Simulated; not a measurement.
# quartet SiH2SClO2 at 3 levels

Aim: a comparison of 3 runs (UHF/3-21G, UBLYP/def2-SVP, USVWN5/def2-SVP) of quartet SiH2SClO2. 

The calculation is run with an electronic-structure code.

87 further runs of the same task are left out: 87 set aside as unsound or not needed.

### 1 The structure to begin with

SiH2SClO2 has 7 atoms, charge 0, and is taken as a quartet. SMILES of the parent species: `O[Si](O)([S])Cl`. Geometry: relaxed at PBE0-D4/def2-TZVP. This is one conformer, not always the lowest. That shape belongs to the parent species and isn't relaxed for this state.

Bond lengths: O1–Si2 1.629 Å, Si2–O3 1.620 Å, Si2–S4 2.101 Å, Si2–Cl5 2.052 Å, O1–H6 0.959 Å, O3–H7 0.960 Å. Angles: O1–Si2–O3 106.1°, O1–Si2–S4 115.6°, O1–Si2–Cl5 110.3°, O3–Si2–S4 111.5°, O3–Si2–Cl5 112.0°, S4–Si2–Cl5 101.6°, Si2–O1–H6 117.9°, Si2–O3–H7 116.8°.

### 2 The energy at UHF/3-21G (run 1)

input.yaml reads:

```yaml
crystal:
  periodic: [false, false, false]
  atoms:
    - symbol: O
      position_ang: [-0.721300, 0.390200, 1.089800]
    - symbol: Si
      position_ang: [0.021300, -0.031700, -0.297300]
    - symbol: O
      position_ang: [0.987900, -1.278400, 0.072600]
    - symbol: S
      position_ang: [-1.252400, -0.496200, -1.902100]
    - symbol: Cl
      position_ang: [1.072800, 1.560300, -1.054000]
    - symbol: H
      position_ang: [-1.337800, 1.124200, 1.063500]
    - symbol: H
      position_ang: [1.290700, -1.336400, 0.981700]
basis:
  gaussian:
    orbitals: 3-21G.json
magnetization:
  spin_polarized: true
  initial_magnetization: 3
hamiltonian:
  xc: hf
accuracy: high
output: {orbitals: {seedname: orbitals}}
```

The basis set 3-21G is read from a file made from the Basis Set Exchange's data (not shown).

The run is started by

```sh
dft run input.yaml --threads 1 --pin off --max-ram 2610MiB --events-out events.jsonl --progress --plain --runs-dir runs
```

The program printed:

```text
Warning: RAYON_NUM_THREADS=1 ignored (pool sized by the plan → 1); use --threads N
Functional definition: HF
  name "HF"
  exchange = exact_x
  correlation = 0
1355 factors; integrals over basis functions are off by at most 3.4e-9 eV
mean field evaluation 1: about -35102.1861 eV, gradient 3.3e1 eV
mean field evaluation 2: about -35102.6194 eV, gradient 3.3e1 eV
mean field evaluation 4: about -35108.0757 eV, gradient 3.1e0 eV
mean field evaluation 8: about -35108.5082 eV, gradient 1.1e0 eV
mean field evaluation 16: about -35108.5581 eV, gradient 2.8e-8 eV
mean field evaluation 32: about -35108.5465 eV, gradient 3.3e-1 eV
mean field evaluation 64: about -35107.1077 eV, gradient 4.6e-1 eV
mean field evaluation 96: about -35108.5386 eV, gradient 6.6e-1 eV
mean field evaluation 128: about -35104.7194 eV, gradient 3.8e0 eV
mean field evaluation 160: about -35107.1213 eV, gradient 3.7e-1 eV
mean field evaluation 192: about -35106.2572 eV, gradient 1.0e0 eV
mean field -35108.55806292 eV, -1290.2157113770 hartree, gradient 2.5e-8 eV, S^2 3.757312; 0 other end points of the search recorded, 0 dependent functions left out
reference -35108.55806292 eV, -1290.2157113770 hartree; 34, 31 occupied and 27, 30 virtual orbitals, 1355 factors
Total energy: -35108.55806292 eV, -1290.2157113770 hartree
```

Run time: 5.1 s. Hardware: 1 thread of Arm Neoverse V2, shared host; peak memory 0.28 GiB.

### 3 A single-point energy at UBLYP/def2-SVP (run 2)

job.yaml reads:

```yaml
basis:
  gaussian:
    orbitals: def2-SVP
crystal:
  periodic: [false, false, false]
  atoms:
    - {symbol: O, position_ang: [-0.721300, 0.390200, 1.089800]}
    - {symbol: Si, position_ang: [0.021300, -0.031700, -0.297300]}
    - {symbol: O, position_ang: [0.987900, -1.278400, 0.072600]}
    - {symbol: S, position_ang: [-1.252400, -0.496200, -1.902100]}
    - {symbol: Cl, position_ang: [1.072800, 1.560300, -1.054000]}
    - {symbol: H, position_ang: [-1.337800, 1.124200, 1.063500]}
    - {symbol: H, position_ang: [1.290700, -1.336400, 0.981700]}
magnetization:
  spin_polarized: true
  initial_magnetization: 3
hamiltonian:
  xc: {name: BLYP}
accuracy: high
output: {orbitals: {seedname: orbitals}}
```

The run is started by

```sh
dft run job.yaml --threads 1 --pin off --max-ram 2610MiB --events-out events.jsonl --progress --plain --runs-dir runs
```

The program printed (excerpt; [...] marks lines left out):

```text
Warning: RAYON_NUM_THREADS=1 ignored (pool sized by the plan → 1); use --threads N
Functional definition: BLYP
  name "BLYP"
[...]
1855 factors; integrals over basis functions are off by at most 2.1e-8 eV
[...]
mean field -35345.35292057 eV, -1298.9177618902 hartree, gradient 5.7e-8 eV, S^2 3.752580; 8 other end points of the search recorded, 0 dependent functions left out
reference -35345.35297412 eV, -1298.9177638580 hartree; 34, 31 occupied and 58, 61 virtual orbitals, 1855 factors
Total energy: -35345.35297412 eV, -1298.9177638580 hartree
```

Run time: 23 s. Hardware: 1 thread of Arm Neoverse V2, shared host; peak memory 0.3 GiB.

### 4 A single-point energy at USVWN5/def2-SVP (run 3)

job.yaml: that of step 3 with these lines changed.

```diff
@@ -17,3 +17,3 @@
 hamiltonian:
-  xc: {name: BLYP}
+  xc: {name: SVWN5}
 accuracy: high
```

The run is started by

```sh
dft run job.yaml --threads 1 --pin off --max-ram 2610MiB --events-out events.jsonl --progress --plain --runs-dir runs
```

The program printed:

```text
Warning: RAYON_NUM_THREADS=1 ignored (pool sized by the plan → 1); use --threads N
Functional definition: SVWN5
  name "SVWN5"
  exchange = slater_x
  correlation = vwn5_c
1855 factors; integrals over basis functions are off by at most 2.1e-8 eV
mean field evaluation 1: about -35195.7545 eV, gradient 5.7e1 eV
mean field evaluation 2: about -35053.1453 eV, gradient 1.7e2 eV
mean field evaluation 4: about -35167.5379 eV, gradient 6.8e1 eV
mean field evaluation 8: about -35208.1891 eV, gradient 6.6e0 eV
mean field evaluation 16: about -35208.4872 eV, gradient 4.1e-3 eV
mean field evaluation 32: about -35205.8106 eV, gradient 1.6e1 eV
mean field evaluation 64: about -35207.4776 eV, gradient 9.1e0 eV
mean field evaluation 96: about -35207.9011 eV, gradient 1.8e0 eV
mean field -35208.48721664 eV, -1293.8880400417 hartree, gradient 6.6e-8 eV, S^2 3.751592; 8 other end points of the search recorded, 0 dependent functions left out
reference -35208.48721952 eV, -1293.8880401475 hartree; 34, 31 occupied and 58, 61 virtual orbitals, 1855 factors
Total energy: -35208.48721952 eV, -1293.8880401475 hartree
```

Run time: 11 s. Hardware: 1 thread of Arm Neoverse V2, shared host; peak memory 0.27 GiB.

### 5 The series

```csv
run,level,energy (Eh),HOMO energy (eV),⟨S²⟩,wall time
1,UHF/3-21G,-1290.215711,-3.81,3.757,5.1 s
2,UBLYP/def2-SVP,-1298.917764,-0.31,3.753,23 s
3,USVWN5/def2-SVP,-1293.888040,-0.60,3.752,11 s
```

### 6 Outcome

| quantity | value |
| --- | --- |
| run 3: total energy | -1293.88804 Eh |
| run 3: HOMO energy (highest over α and β) | -0.60 eV |
| run 3: ⟨S²⟩ | 3.752 |

What this shows: Totals of different functionals can't be ranked against each other. All runs together took 40 s, the longest 23 s.
